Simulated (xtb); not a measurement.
**GeNH3F2 (SMILES [NH2][GeH]([F])[F]): a chain of runs**

Wanted: a structure relaxation (GFN2-xTB), then vibrational wavenumbers, then vibrational wavenumbers (GFN2-xTB) of GeNH3F2. 

Program for the calculation: xtb 6.7.1 later snapshot.

## (1) The system as given

The species is GeNH3F2 (7 atoms), meant as a singlet with charge 0. SMILES: `[NH2][GeH]([F])[F]`. The shape comes from GFN2-xTB, which is rough for such elements, and wasn't checked as a minimum. This is one conformer, not always the lowest. The run starts from this shape.

Bond lengths: N1–Ge2 1.785 Å, Ge2–F3 1.719 Å, Ge2–F4 1.743 Å, N1–H5 1.012 Å, N1–H6 1.009 Å, Ge2–H7 1.482 Å. Angles: N1–Ge2–F3 105.4°, N1–Ge2–F4 112.5°, F3–Ge2–F4 102.8°, N1–Ge2–H7 119.7°, F3–Ge2–H7 108.8°, F4–Ge2–H7 106.3°, Ge2–N1–H5 116.1°, Ge2–N1–H6 118.8°, H5–N1–H6 109.9°.

## (2) A structure relaxation at GFN2-xTB (run 1)

geom.xyz

```xyz
7
start
N     -0.60559     0.99443    -0.02209
Ge     0.49780    -0.40517    -0.12579
F      1.17690    -0.56746     1.44545
F     -0.35247    -1.91233    -0.33720
H     -0.99541     1.18672     0.89143
H     -1.31575     1.10598    -0.72958
H      1.59452    -0.40217    -1.12222
```

Run with:

```sh
xtb geom.xyz --gfn 2 --opt vtight | tee geom.out
```

The program printed:

```text
* xtb version 6.7.1
[...]
          :  # basis functions                  25          :
[...]
          :  # electrons                        26          :
[...]
          :  Hamiltonian                  GFN2-xTB          :
[...]
          :  net charge                          0          :
          :  unpaired electrons                  0          :
[...]
   *** convergence criteria satisfied after 12 iterations ***
[...]
   *** GEOMETRY OPTIMIZATION CONVERGED AFTER 9 ITERATIONS ***
[...]
   *** convergence criteria satisfied after 3 iterations ***
[...]
         ::                     SUMMARY                     ::
         :::::::::::::::::::::::::::::::::::::::::::::::::::::
         :: total energy             -15.934131086082 Eh    ::
         :: gradient norm              0.000025330340 Eh/a0 ::
         :: HOMO-LUMO gap              7.654175656525 eV    ::
         ::.................................................::
         :: SCC energy               -15.995318784898 Eh    ::
         :: -> isotropic ES            0.025304387818 Eh    ::
         :: -> anisotropic ES         -0.000252870311 Eh    ::
         :: -> anisotropic XC          0.001011845331 Eh    ::
         :: -> dispersion             -0.002811494542 Eh    ::
         :: repulsion energy           0.061187698815 Eh    ::
         :: add. restraining           0.000000000000 Eh    ::
         :: total charge               0.000000000000 e     ::
         :::::::::::::::::::::::::::::::::::::::::::::::::::::
[...]
        13        2.0000           -0.4326251             -11.7723 (HOMO)
        14                         -0.1513393              -4.1182 (LUMO)
[...]
     #   Z          covCN         q      C6AA      α(0)
     1   7          2.555    -0.340    28.790     7.969
     2  32          3.210     0.388   191.946    26.247
     3   9          0.716    -0.254    11.822     4.060
     4   9          0.715    -0.265    11.937     4.080
     5   1          0.862     0.208     1.068     1.619
     6   1          0.861     0.192     1.149     1.679
     7   1          0.941     0.072     2.061     2.244
[...]
molecular dipole:
                 x           y           z       tot (Debye)
 q only:       -0.281       1.106      -0.665
   full:       -0.396       1.055      -0.742       3.431
molecular quadrupole (traceless):
[...]
          | TOTAL ENERGY              -15.934131086082 Eh   |
          | GRADIENT NORM               0.000025330340 Eh/α |
          | HOMO-LUMO GAP               7.654175656525 eV   |
           -------------------------------------------------
[...]
```

Standard error:

```text
normal termination of xtb
```

Wall time 0.042 s (1 thread of Arm Neoverse V1, shared host).

Steps, from the record of the run:

```csv
step,energy from the first frame kept (eV)
0,0.0000
1,0.0000
2,0.0000
3,0.0000
4,0.0000
5,0.0000
6,0.0000
7,0.0000
8,0.0000
```

After the run. Bond lengths: N1–Ge2 1.785 Å, Ge2–F3 1.720 Å, Ge2–F4 1.743 Å, N1–H5 1.011 Å, N1–H6 1.009 Å, Ge2–H7 1.482 Å. Angles: N1–Ge2–F3 105.4°, N1–Ge2–F4 112.5°, F3–Ge2–F4 102.9°, N1–Ge2–H7 119.6°, F3–Ge2–H7 108.7°, F4–Ge2–H7 106.3°, Ge2–N1–H5 116.1°, Ge2–N1–H6 118.8°, H5–N1–H6 109.9°.

## (3) Vibrational wavenumbers at GFN2-xTB (run 2)

mol.xyz

```xyz
7

N     -0.60634900     0.99365600    -0.02545100
Ge     0.49767700    -0.40557500    -0.12597200
F      1.17242500    -0.56968200     1.44769600
F     -0.35213300    -1.91151000    -0.34472200
H     -0.98315700     1.19830100     0.89054400
H     -1.32671800     1.09546200    -0.72428500
H      1.59825500    -0.40065100    -1.11781100
```

Run with:

```sh
xtb mol.xyz --gfn 2 --hess --parallel 1 | tee out.txt
```

The program printed:

```text
* xtb version 6.7.1
[...]
          :  # basis functions                  25          :
[...]
          :  # electrons                        26          :
[...]
          :  Hamiltonian                  GFN2-xTB          :
[...]
          :  net charge                          0          :
          :  unpaired electrons                  0          :
[...]
   *** convergence criteria satisfied after 12 iterations ***
[...]
         ::                     SUMMARY                     ::
         :::::::::::::::::::::::::::::::::::::::::::::::::::::
         :: total energy             -15.934131086030 Eh    ::
         :: gradient norm              0.000024996028 Eh/a0 ::
         :: HOMO-LUMO gap              7.654211597368 eV    ::
         ::.................................................::
         :: SCC energy               -15.995318835542 Eh    ::
         :: -> isotropic ES            0.025304644882 Eh    ::
         :: -> anisotropic ES         -0.000252776720 Eh    ::
         :: -> anisotropic XC          0.001011829603 Eh    ::
         :: -> dispersion             -0.002811496646 Eh    ::
         :: repulsion energy           0.061187749512 Eh    ::
         :: add. restraining           0.000000000000 Eh    ::
         :: total charge               0.000000000000 e     ::
         :::::::::::::::::::::::::::::::::::::::::::::::::::::
[...]
        13        2.0000           -0.4326251             -11.7723 (HOMO)
        14                         -0.1513395              -4.1182 (LUMO)
[...]
     #   Z          covCN         q      C6AA      α(0)
     1   7          2.555    -0.340    28.790     7.969
     2  32          3.210     0.388   191.946    26.247
     3   9          0.716    -0.254    11.822     4.060
     4   9          0.715    -0.265    11.937     4.080
     5   1          0.862     0.208     1.068     1.619
     6   1          0.861     0.192     1.149     1.679
     7   1          0.941     0.072     2.061     2.244
[...]
molecular dipole:
                 x           y           z       tot (Debye)
 q only:       -0.281       1.106      -0.665
   full:       -0.396       1.055      -0.742       3.431
molecular quadrupole (traceless):
[...]
          | TOTAL ENERGY              -15.934131086064 Eh   |
          | TOTAL ENTHALPY            -15.892214844050 Eh   |
          | TOTAL FREE ENERGY         -15.930163363110 Eh   |
          | GRADIENT NORM               0.000025433011 Eh/α |
[...]
```

Standard error:

```text
normal termination of xtb
```

It also wrote vibspectrum:

```text
$vibrational spectrum
#  mode     symmetry     wave number   IR intensity    selection rules
#                         cm**(-1)      (km*mol⁻¹)        IR
     1                      -0.00         0.00000          -
     2                      -0.00         0.00000          -
     3                      -0.00         0.00000          -
     4                       0.00         0.00000          -
     5                       0.00         0.00000          -
     6                       0.00         0.00000          -
     7        a             95.04        32.42877         YES
     8        a            174.14         0.50687         YES
     9        a            185.08        16.84146         YES
    10        a            210.87        43.79854         YES
    11        a            438.08        30.02735         YES
    12        a            485.31       350.37390         YES
    13        a            506.25       164.55587         YES
    14        a            570.25        37.94859         YES
    15        a            596.83        85.25338         YES
    16        a            679.41        63.26602         YES
    17        a            757.60        97.57686         YES
    18        a           1442.01        36.65021         YES
    19        a           2073.43       176.65770         YES
    20        a           3413.92        11.52302         YES
    21        a           3461.76         5.93505         YES
$end
```

Run time: 0.11 s. Hardware: 1 thread of Arm Neoverse V1, shared host.

## (4) Vibrational wavenumbers at GFN2-xTB (intensities PTB) (run 3)

struc.xyz

```xyz
7

N     -0.60634900     0.99365600    -0.02545100
Ge     0.49767700    -0.40557500    -0.12597200
F      1.17242500    -0.56968200     1.44769600
F     -0.35213300    -1.91151000    -0.34472200
H     -0.98315700     1.19830100     0.89054400
H     -1.32671800     1.09546200    -0.72428500
H      1.59825500    -0.40065100    -1.11781100
```

Run with:

```sh
xtb struc.xyz --ptb --hess --raman > struc.out 2> xtb.err
```

The program printed:

```text
* xtb version 6.7.1
[...]
          :  # basis functions                  25          :
[...]
          :  # electrons                        26          :
[...]
          :  Hamiltonian                  GFN2-xTB          :
[...]
          :  net charge                          0          :
          :  unpaired electrons                  0          :
[...]
   *** convergence criteria satisfied after 12 iterations ***
[...]
         ::                     SUMMARY                     ::
         :::::::::::::::::::::::::::::::::::::::::::::::::::::
         :: total energy             -15.934131086030 Eh    ::
         :: gradient norm              0.000024996028 Eh/a0 ::
         :: HOMO-LUMO gap              7.654211597368 eV    ::
         ::.................................................::
         :: SCC energy               -15.995318835542 Eh    ::
         :: -> isotropic ES            0.025304644882 Eh    ::
         :: -> anisotropic ES         -0.000252776720 Eh    ::
         :: -> anisotropic XC          0.001011829603 Eh    ::
         :: -> dispersion             -0.002811496646 Eh    ::
         :: repulsion energy           0.061187749512 Eh    ::
         :: add. restraining           0.000000000000 Eh    ::
         :: total charge               0.000000000000 e     ::
         :::::::::::::::::::::::::::::::::::::::::::::::::::::
[...]
        13        2.0000           -0.4326251             -11.7723 (HOMO)
        14                         -0.1513395              -4.1182 (LUMO)
[...]
     #   Z          covCN         q      C6AA      α(0)
     1   7          2.555    -0.340    28.790     7.969
     2  32          3.210     0.388   191.946    26.247
     3   9          0.716    -0.254    11.822     4.060
     4   9          0.715    -0.265    11.937     4.080
Molecule has no symmetry elements
It seems to be the C1 point group
     5   1          0.862     0.208     1.068     1.619
     6   1          0.861     0.192     1.149     1.679
     7   1          0.941     0.072     2.061     2.244
[...]
molecular dipole:
                 x           y           z       tot (Debye)
 q only:       -0.281       1.106      -0.665
   full:       -0.396       1.055      -0.742       3.431
molecular quadrupole (traceless):
[...]
          | TOTAL ENERGY              -15.934131086064 Eh   |
          | TOTAL ENTHALPY            -15.892214844050 Eh   |
          | TOTAL FREE ENERGY         -15.930163363110 Eh   |
          | GRADIENT NORM               0.000025433011 Eh/α |
[...]
```

Standard error:

```text
normal termination of xtb
```

Wall time 0.91 s (1 thread of Arm Neoverse V1, shared host).

## (5) Outcome

| quantity | value |
| --- | --- |
| run 1, GFN2-xTB: total energy at the end | -15.93413 Eh |
| run 1, GFN2-xTB: dipole moment | 3.43 D |
| run 1, GFN2-xTB: HOMO energy | -11.77 eV |
| run 1, GFN2-xTB: LUMO energy | -4.12 eV |
| run 1, GFN2-xTB: HOMO–LUMO gap | 7.65 eV |
| run 1, GFN2-xTB: dispersion energy | -7.38 kJ/mol |
| run 1, GFN2-xTB: mean polarisability (D4 model) | 47.9 bohr³ |
| run 2, GFN2-xTB: lowest harmonic wavenumber | 95 cm⁻¹ |
| run 2, GFN2-xTB: highest harmonic wavenumber | 3462 cm⁻¹ |
| run 2, GFN2-xTB: zero-point energy | 90.3 kJ/mol |

What this shows: The optimisation (run 1, GFN2-xTB) took 9 steps and changed the energy by -0.000 eV. Mulliken charges (run 1, GFN2-xTB) run from -0.34 on N1 to +0.39 on Ge2. All 15 modes (run 2, GFN2-xTB) are real, so the shape is a minimum at this level. Mulliken charges (run 2, GFN2-xTB) run from -0.34 on N1 to +0.39 on Ge2. All 15 modes (run 3, GFN2-xTB) are real, so the shape is a minimum at this level.
